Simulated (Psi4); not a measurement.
**CH5FOSi (SMILES CO[SiH2]F) at BLYP/def2-SVP**

Aim: the energy change on altering one bond length of CH5FOSi at BLYP/def2-SVP, from 2 runs. 

Program for the calculation: Psi4 1.11.

3 further runs of the same task are left out: 3 set aside as unsound or not needed. Runs told in other sessions of the task aren't counted.

### 1 The structure to begin with

The species is CH5FOSi (9 atoms), meant as a singlet with charge 0. SMILES: `CO[SiH2]F`. Geometry: relaxed at PBE0-D4/def2-TZVP. This is one conformer, not always the lowest.

Bond lengths: C1–O2 1.412 Å, O2–Si3 1.623 Å, Si3–F4 1.598 Å, C1–H5 1.094 Å, C1–H6 1.091 Å, C1–H7 1.096 Å, Si3–H8 1.474 Å, Si3–H9 1.483 Å. Some angles: C1–O2–Si3 125.2°, O2–Si3–F4 111.1°, O2–C1–H5 110.6°, O2–C1–H6 108.3°, O2–C1–H7 111.7°, O2–Si3–H8 106.8°, O2–Si3–H9 110.6°, F4–Si3–H8 108.2°, F4–Si3–H9 105.9°, H5–C1–H6 108.8°.

### 2 Energy and gradient at BLYP/def2-SVP

ch5fosi.xyz reads:

```xyz
9
CH5FOSi
C     -0.280200     1.150700    -0.688400
O     -0.743600    -0.064200    -0.138000
Si     0.168900    -1.127700     0.679900
F      1.202000    -1.865200    -0.290100
H      0.189600     0.979000    -1.660800
H     -1.135900     1.813600    -0.823000
H      0.443400     1.643500    -0.029000
H     -0.748200    -2.141700     1.231900
H      0.992400    -0.434200     1.700300
```

ch5fosi.py reads:

```python
import psi4

psi4.set_memory('2200 MB')
psi4.set_num_threads(1)
psi4.set_output_file('output.dat', False)

with open('ch5fosi.xyz') as f:
    atoms = ''.join(f.readlines()[2:])
mol = psi4.geometry('0 1\n' + atoms + 'symmetry c1')

psi4.set_options(dict(puream=True, e_convergence=1e-09, d_convergence=1e-08, scf_type='pk', dft_radial_points=99, dft_spherical_points=590))

e_tot, wfn = psi4.gradient('blyp/def2-SVP', molecule=mol, return_wfn=True)
psi4.oeprop(wfn, 'LOWDIN_CHARGES', 'MAYER_INDICES', 'QUADRUPOLE')
print('gradient / Eh bohr^-1')
print(e_tot.np.round(6))
print(f'energy = {wfn.energy():.10f} Eh')
```

Started as:

```bash
$ python ch5fosi.py
```

output.dat:

```text
[...]
  Running in c1 symmetry.
[...]
  Nuclear repulsion =  182.271974550983259
[...]
  Multiplicity = 1
[...]
  Nalpha       = 21
  Nbeta        = 21
[...]
    Number of basis functions: 85
[...]
   @RKS iter   1:  -505.13228832944526   -1.74595e-01   9.67836e-03 ADIIS/DIIS
[...]
   @RKS iter  12:  -505.43622453398672   -1.70530e-13   2.44918e-09 DIIS
[...]
    Orbital Energies [Eh]
    ---------------------
    Doubly Occupied:
       1A    -65.519358     2A    -24.272713     3A    -18.787673
       4A     -9.982392     5A     -5.103226     6A     -3.527750
       7A     -3.525531     8A     -3.523405     9A     -1.046670
      10A     -0.918470    11A     -0.621756    12A     -0.492449
      13A     -0.426769    14A     -0.411107    15A     -0.409772
      16A     -0.374101    17A     -0.367879    18A     -0.340528
      19A     -0.295214    20A     -0.265835    21A     -0.253135
[...]
  @RKS Final Energy:  -505.43622453398672
   => Energetics <=
    Nuclear Repulsion Energy =            182.2719745509832592
    One-Electron Energy =               -1060.6238322580879867
    Two-Electron Energy =                 420.2092414610856395
    DFT Exchange-Correlation Energy =     -47.2936082879676150
    Empirical Dispersion Energy =           0.0000000000000000
    VV10 Nonlocal Energy =                  0.0000000000000000
    Total Energy =                       -505.4362245339867172
[...]
  -Total Gradient:
     Atom            X                  Y                   Z
    ------   -----------------  -----------------  -----------------
       1        0.002252244600     0.001520230648    -0.000730079985
       2        0.017386515383    -0.006595669956     0.007712503123
       3        0.004190993172     0.004920069526    -0.025667138117
       4       -0.019949319800     0.014378472042     0.018659612093
       5       -0.005273431283     0.000158883794     0.010630806630
       6        0.008178146389    -0.008440673296     0.002343707083
       7       -0.007730063681    -0.006395810294    -0.005901796031
       8        0.003634479587     0.003205158250    -0.002558391868
       9       -0.002733173669    -0.002754056053    -0.004508645323
[...]
 Multipole Moments:
 ------------------------------------------------------------------------------------
     Multipole            Electronic (a.u.)      Nuclear  (a.u.)        Total (a.u.)
 ------------------------------------------------------------------------------------
 L = 1.  Multiply by 2.5417464519 to convert [e a0] to [Debye]
 Dipole X            :          1.9234830           -1.9439440           -0.0204610
 Dipole Y            :         -5.3447049            5.9446443            0.5999394
 Dipole Z            :         -0.4508437            0.5177225            0.0668788
 Magnitude           :                                                    0.6040023
 L = 2.  Multiply by 1.3450342976 to convert [e a0^2] to [Debye ang]
 Quadrupole XX       :        -98.8831314           74.0018297          -24.8813017
 Quadrupole XY       :         76.9148423          -76.3575368            0.5573055
[...]
```

Standard output:

```text
gradient / Eh bohr^-1
[[ 0.002252  0.00152  -0.00073 ]
 [ 0.017387 -0.006596  0.007713]
 [ 0.004191  0.00492  -0.025667]
 [-0.019949  0.014378  0.01866 ]
 [-0.005273  0.000159  0.010631]
 [ 0.008178 -0.008441  0.002344]
 [-0.00773  -0.006396 -0.005902]
 [ 0.003634  0.003205 -0.002558]
 [-0.002733 -0.002754 -0.004509]]
energy = -505.4362245340 Eh
```

Run time: 23 s. Hardware: 1 thread of AMD EPYC 7R43 (Zen 3), shared host; peak memory 1.3 GiB.

### 3 The distorted shape at the same level

job.inp reads:

```
memory 2.2 GB

molecule {
  0 1
  C     -0.553946     1.469745    -0.933766
  O     -1.017346     0.254845    -0.383366
  Si     0.168900    -1.127700     0.679900
  F      1.202000    -1.865200    -0.290100
  H     -0.084146     1.298045    -1.906166
  H     -1.409646     2.132645    -1.068366
  H      0.169654     1.962545    -0.274366
  H     -0.748200    -2.141700     1.231900
  H      0.992400    -0.434200     1.700300
  units angstrom
  symmetry c1
}

set {
  basis def2-SVP
  puream true
  e_convergence 1e-09
  d_convergence 1e-08
  scf_type pk
  dft_radial_points 99
  dft_spherical_points 590
}

result = gradient("blyp")
print_variables()
```

Started as:

```bash
$ psi4 job.inp job.out -n 1
```

job.out:

```text
[...]
  Running in c1 symmetry.
[...]
  Nuclear repulsion =  166.625857102201280
[...]
  Multiplicity = 1
[...]
  Nalpha       = 21
  Nbeta        = 21
[...]
    Number of basis functions: 85
[...]
   @RKS iter   1:  -505.03330816652868   -3.75508e-01   1.00581e-02 ADIIS/DIIS
[...]
   @RKS iter  13:  -505.38362913569824    7.95808e-13   8.68264e-10 DIIS
[...]
    Orbital Energies [Eh]
    ---------------------
    Doubly Occupied:
       1A    -65.556702     2A    -24.297933     3A    -18.762801
       4A     -9.955227     5A     -5.136523     6A     -3.561404
       7A     -3.559535     8A     -3.556522     9A     -1.069515
      10A     -0.847096    11A     -0.572428    12A     -0.501928
      13A     -0.408279    14A     -0.397848    15A     -0.396136
      16A     -0.371380    17A     -0.369376    18A     -0.347660
      19A     -0.314021    20A     -0.224537    21A     -0.196908
[...]
  @RKS Final Energy:  -505.38362913569824
   => Energetics <=
    Nuclear Repulsion Energy =            166.6258571022012802
    One-Electron Energy =               -1029.4391298602695315
    Two-Electron Energy =                 404.5899290476779697
    DFT Exchange-Correlation Energy =     -47.1602854253079755
    Empirical Dispersion Energy =           0.0000000000000000
    VV10 Nonlocal Energy =                  0.0000000000000000
    Total Energy =                       -505.3836291356982429
[...]
 Multipole Moments:
 ------------------------------------------------------------------------------------
     Multipole            Electronic (a.u.)      Nuclear  (a.u.)        Total (a.u.)
 ------------------------------------------------------------------------------------
 L = 1.  Multiply by 2.5417464519 to convert [e a0] to [Debye]
 Dipole X            :          2.5943865           -2.3149822            0.2794043
 Dipole Y            :         -6.3332153            6.3770813            0.0438660
 Dipole Z            :          0.3114717            0.1851508            0.4966225
 Magnitude           :                                                    0.5715111
[...]
  -Total Gradient:
     Atom            X                  Y                   Z
    ------   -----------------  -----------------  -----------------
       1       -0.009605936689     0.018054526685    -0.010636132361
       2       -0.027825839239     0.063848515972    -0.044513066339
       3        0.047999040869    -0.065688157695     0.028462298352
       4       -0.014219513828     0.010738513230     0.018186141572
       5       -0.007122307294    -0.002606450526     0.013403502529
       6        0.011156987742    -0.008311709698     0.001493410612
       7       -0.008560270271    -0.010753518955    -0.004322441736
       8        0.007774892757    -0.000195167523     0.000715050841
       9        0.000366987678    -0.005073876283    -0.002744895768
[...]
```

Wall time 22 s (1 thread of AMD EPYC 7R43 (Zen 3), shared host); peak memory 1.2 GiB.

### 4 Summary of results

At BLYP/def2-SVP:

| quantity | value |
| --- | --- |
| first shape: total energy | -505.43622 Eh |
| first shape: dipole moment | 1.54 D |
| first shape: HOMO energy | -6.89 eV |
| first shape: LUMO energy | 0.70 eV |
| first shape: HOMO–LUMO gap | 7.59 eV |
| first shape: largest force on an atom | 1.587 eV/Å |
| distorted shape: total energy | -505.38363 Eh |
| distorted shape: dipole moment | 1.45 D |
| distorted shape: HOMO energy | -5.36 eV |
| distorted shape: LUMO energy | -1.35 eV |
| distorted shape: HOMO–LUMO gap | 4.01 eV |
| distorted shape: largest force on an atom | 4.432 eV/Å |
| energy change with the O2–Si3 bond stretched from 1.623 to 2.109 Å | 1.431 eV |

**Reading.** With the O2–Si3 bond stretched from 1.623 to 2.109 Å the energy rises by 1.43 eV (33 kcal/mol). The first shape isn't relaxed at this level, so the change isn't measured from a minimum. The largest force (first shape) is 1.59 eV/Å: the shape isn't a stationary point for this species at this level.
